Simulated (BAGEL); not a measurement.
# CH6NOSi (SMILES [CH2]O[SiH2]N) at ROHF/6-31G(d) (density fitting with qzvpp-jkfit, spherical functions)

Aim: the energy change on altering one bond length of CH6NOSi at ROHF/6-31G* (density fitting with qzvpp-jkfit, spherical functions), from 2 runs. 

The calculation is run with BAGEL 1.2.2.

## Step 1: Starting point

The species is CH6NOSi (10 atoms), meant as a doublet with charge 0. SMILES: `[CH2]O[SiH2]N`. Geometry: relaxed at GFN2-xTB. This is one conformer, not always the lowest.

Bond lengths: C1–O2 1.332 Å, O2–Si3 1.632 Å, Si3–N4 1.726 Å, C1–H5 1.072 Å, C1–H6 1.072 Å, Si3–H7 1.459 Å, Si3–H8 1.463 Å, N4–H9 1.009 Å, N4–H10 1.006 Å. Some angles: C1–O2–Si3 133.6°, O2–Si3–N4 109.3°, O2–C1–H5 116.6°, O2–C1–H6 120.8°, O2–Si3–H7 97.5°, O2–Si3–H8 112.9°, N4–Si3–H7 118.9°, N4–Si3–H8 103.5°, Si3–N4–H9 119.2°, Si3–N4–H10 119.3°.

## Step 2: The energy at ROHF/6-31G(d) (density fitting with qzvpp-jkfit, spherical functions)

The input, input.json:

```json
{ "bagel" : [

{
  "title" : "molecule",
  "basis" : "6-31gs.json",
  "df_basis" : "qzvpp-jkfit",
  "angstrom" : "true",
  "geometry" : [
    { "atom" : "C", "xyz" : [      -1.159390,       1.088650,      -1.087210 ] },
    { "atom" : "O", "xyz" : [      -0.270910,       0.096880,      -1.130170 ] },
    { "atom" : "Si", "xyz" : [       0.313700,      -0.940480,      -0.014590 ] },
    { "atom" : "N", "xyz" : [       0.868190,      -0.051010,       1.356220 ] },
    { "atom" : "H", "xyz" : [      -1.371110,       1.584860,      -2.013580 ] },
    { "atom" : "H", "xyz" : [      -1.583770,       1.406050,      -0.155220 ] },
    { "atom" : "H", "xyz" : [       1.292590,      -1.604970,      -0.867990 ] },
    { "atom" : "H", "xyz" : [      -0.715680,      -1.818050,       0.542460 ] },
    { "atom" : "H", "xyz" : [       1.410540,       0.787470,       1.212040 ] },
    { "atom" : "H", "xyz" : [       1.215850,      -0.549380,       2.158030 ] }
  ]
},

{
  "title" : "rohf",
  "nopen" : 1
},

{
  "title" : "print",
  "file" : "orbitals.molden",
  "orbitals" : "true"
}

]}
```

The basis set 6-31G* is read from a file made from the Basis Set Exchange's data (not shown).

On the command line:

```sh
BAGEL_NUM_THREADS=1 BAGEL input.json > input.out
```

Log:

```text
* using 1 threads per process

  ===============================================================
  ===============================================================

  *** Geometry ***

  { "atom" : "C", "xyz" : [     -2.190930,      2.057250,     -2.054529 ] },
  { "atom" : "O", "xyz" : [     -0.511946,      0.183077,     -2.135712 ] },
  { "atom" : "Si", "xyz" : [      0.592807,     -1.777250,     -0.027571 ] },
  { "atom" : "N", "xyz" : [      1.640641,     -0.096395,      2.562884 ] },
  { "atom" : "H", "xyz" : [     -2.591022,      2.994951,     -3.805115 ] },
  { "atom" : "H", "xyz" : [     -2.992892,      2.657049,     -0.293323 ] },
  { "atom" : "H", "xyz" : [      2.442641,     -3.032954,     -1.640263 ] },
  { "atom" : "H", "xyz" : [     -1.352439,     -3.435617,      1.025101 ] },
  { "atom" : "H", "xyz" : [      2.665534,      1.488103,      2.290424 ] },
  { "atom" : "H", "xyz" : [      2.297624,     -1.038178,      4.078086 ] },

  Number of auxiliary basis functions:      465

  Since a DF basis is specified, we compute 2- and 3-index integrals:
    o Being stored without compression. Storage requirement is 0.019 GB

  Number of basis functions:       72
  Number of electrons      :       41

    * METHOD: MOLECULE                             0.20

  *** Open-shell HF ***

  === Nuclear Repulsion ===
   174.2075779454

      * DIIS with orbital gradients will be used.

  === ROHF iteration (6-31gs.json) ===
      0       -459.35504060          0.04698293           0.10
      1       -459.51232730          0.02708452           0.10
      2       -459.55605747          0.01640857           0.11
      3       -459.58106483          0.00108455           0.11
      4       -459.58120642          0.00053894           0.11
      5       -459.58128201          0.00013846           0.10
      6       -459.58129161          0.00005838           0.11
      7       -459.58130024          0.00002161           0.11
      8       -459.58130324          0.00000444           0.11
      9       -459.58130483          0.00000231           0.11
     10       -459.58130495          0.00000140           0.10
     11       -459.58130493          0.00000057           0.11
     12       -459.58130496          0.00000020           0.11
     13       -459.58130496          0.00000007           0.11
     14       -459.58130496          0.00000003           0.11
     15       -459.58130496          0.00000001           0.11
    * SCF iteration converged.

    * S^2 (ROHF) is 0.7500

    * Permanent dipole moment:
           (   -0.370562,    -0.115681,    -0.562039) a.u.

    * METHOD: ROHF                                 1.84

    * METHOD: PRINT                                0.01

  ===============================================================
```

It took 2.2 s on 1 thread of Arm Neoverse V2, shared host; peak memory 0.099 GiB.

## Step 3: The distorted shape at the same level

The input, job.json:

```json
{ "bagel": [

{
  "title": "molecule",
  "basis": "6-31gs.json",
  "df_basis": "qzvpp-jkfit",
  "angstrom": "true",
  "geometry": [
    { "atom": "C", "xyz": [      -1.240747,       0.962872,      -1.065582 ] },
    { "atom": "O", "xyz": [      -0.352267,      -0.028898,      -1.108542 ] },
    { "atom": "Si", "xyz": [       0.232343,      -1.066258,       0.007038 ] },
    { "atom": "N", "xyz": [       0.786833,      -0.176788,       1.377848 ] },
    { "atom": "H", "xyz": [      -1.452467,       1.459082,      -1.991952 ] },
    { "atom": "H", "xyz": [      -1.665127,       1.280272,      -0.133592 ] },
    { "atom": "H", "xyz": [       1.211233,      -1.730748,      -0.846362 ] },
    { "atom": "H", "xyz": [      -0.797037,      -1.943828,       0.564088 ] },
    { "atom": "H", "xyz": [       1.410540,       0.787470,       1.212040 ] },
    { "atom": "H", "xyz": [       1.134493,      -0.675158,       2.179658 ] }
  ]
},

{
  "title": "rohf",
  "nopen": 1
},

{
  "title": "print",
  "file": "orbitals.molden",
  "orbitals": "true"
}

]}
```

The basis set 6-31G* is read from a file made from the Basis Set Exchange's data (not shown).

On the command line:

```sh
BAGEL_NUM_THREADS=1 BAGEL job.json > job.out
```

Log:

```text
* using 1 threads per process

  ===============================================================
  ===============================================================

  *** Geometry ***

  { "atom" : "C", "xyz" : [     -2.344672,      1.819564,     -2.013658 ] },
  { "atom" : "O", "xyz" : [     -0.665688,     -0.054609,     -2.094841 ] },
  { "atom" : "Si", "xyz" : [      0.439065,     -2.014936,      0.013300 ] },
  { "atom" : "N", "xyz" : [      1.486899,     -0.334081,      2.603755 ] },
  { "atom" : "H", "xyz" : [     -2.744765,      2.757265,     -3.764244 ] },
  { "atom" : "H", "xyz" : [     -3.146634,      2.419363,     -0.252452 ] },
  { "atom" : "H", "xyz" : [      2.288899,     -3.270640,     -1.599392 ] },
  { "atom" : "H", "xyz" : [     -1.506182,     -3.673303,      1.065972 ] },
  { "atom" : "H", "xyz" : [      2.665534,      1.488103,      2.290424 ] },
  { "atom" : "H", "xyz" : [      2.143881,     -1.275864,      4.118957 ] },

  Number of auxiliary basis functions:      465

  Since a DF basis is specified, we compute 2- and 3-index integrals:
    o Being stored without compression. Storage requirement is 0.019 GB

  Number of basis functions:       72
  Number of electrons      :       41

    * METHOD: MOLECULE                             0.21

  *** Open-shell HF ***

  === Nuclear Repulsion ===
   173.5060879297

      * DIIS with orbital gradients will be used.

  === ROHF iteration (6-31gs.json) ===
      0       -459.33889304          0.04705736           0.11
      1       -459.49218894          0.02758129           0.11
      2       -459.53663122          0.01717056           0.11
      3       -459.56390179          0.00105353           0.11
      4       -459.56406200          0.00044199           0.11
      5       -459.56413041          0.00014298           0.11
      6       -459.56413912          0.00006247           0.11
      7       -459.56414801          0.00002362           0.11
      8       -459.56415061          0.00000488           0.11
      9       -459.56415231          0.00000246           0.11
     10       -459.56415248          0.00000149           0.11
     11       -459.56415246          0.00000060           0.11
     12       -459.56415250          0.00000023           0.11
     13       -459.56415251          0.00000009           0.11
     14       -459.56415250          0.00000003           0.11
     15       -459.56415250          0.00000001           0.11
     16       -459.56415251          0.00000000           0.11
    * SCF iteration converged.

    * S^2 (ROHF) is 0.7500

    * Permanent dipole moment:
           (   -0.382320,    -0.129948,    -0.560893) a.u.

    * METHOD: ROHF                                 1.98

    * METHOD: PRINT                                0.01

  ===============================================================
```

Run time: 2.4 s. Hardware: 1 thread of Arm Neoverse V2, shared host; peak memory 0.099 GiB.

## Step 4: Summary of results

At ROHF/6-31G* (density fitting with qzvpp-jkfit, spherical functions):

| quantity | value |
| --- | --- |
| first shape: total energy | -459.58130 Eh |
| first shape: dipole moment | 1.74 D |
| first shape: ⟨S²⟩ | 0.750 |
| distorted shape: total energy | -459.56415 Eh |
| distorted shape: dipole moment | 1.76 D |
| distorted shape: ⟨S²⟩ | 0.750 |
| energy change with the N4–H9 bond stretched from 1.009 to 1.160 Å | 0.467 eV |

In words: With the N4–H9 bond stretched from 1.009 to 1.160 Å the energy rises by 0.47 eV (45.0 kJ/mol). The first shape isn't relaxed at this level, so the change isn't measured from a minimum.
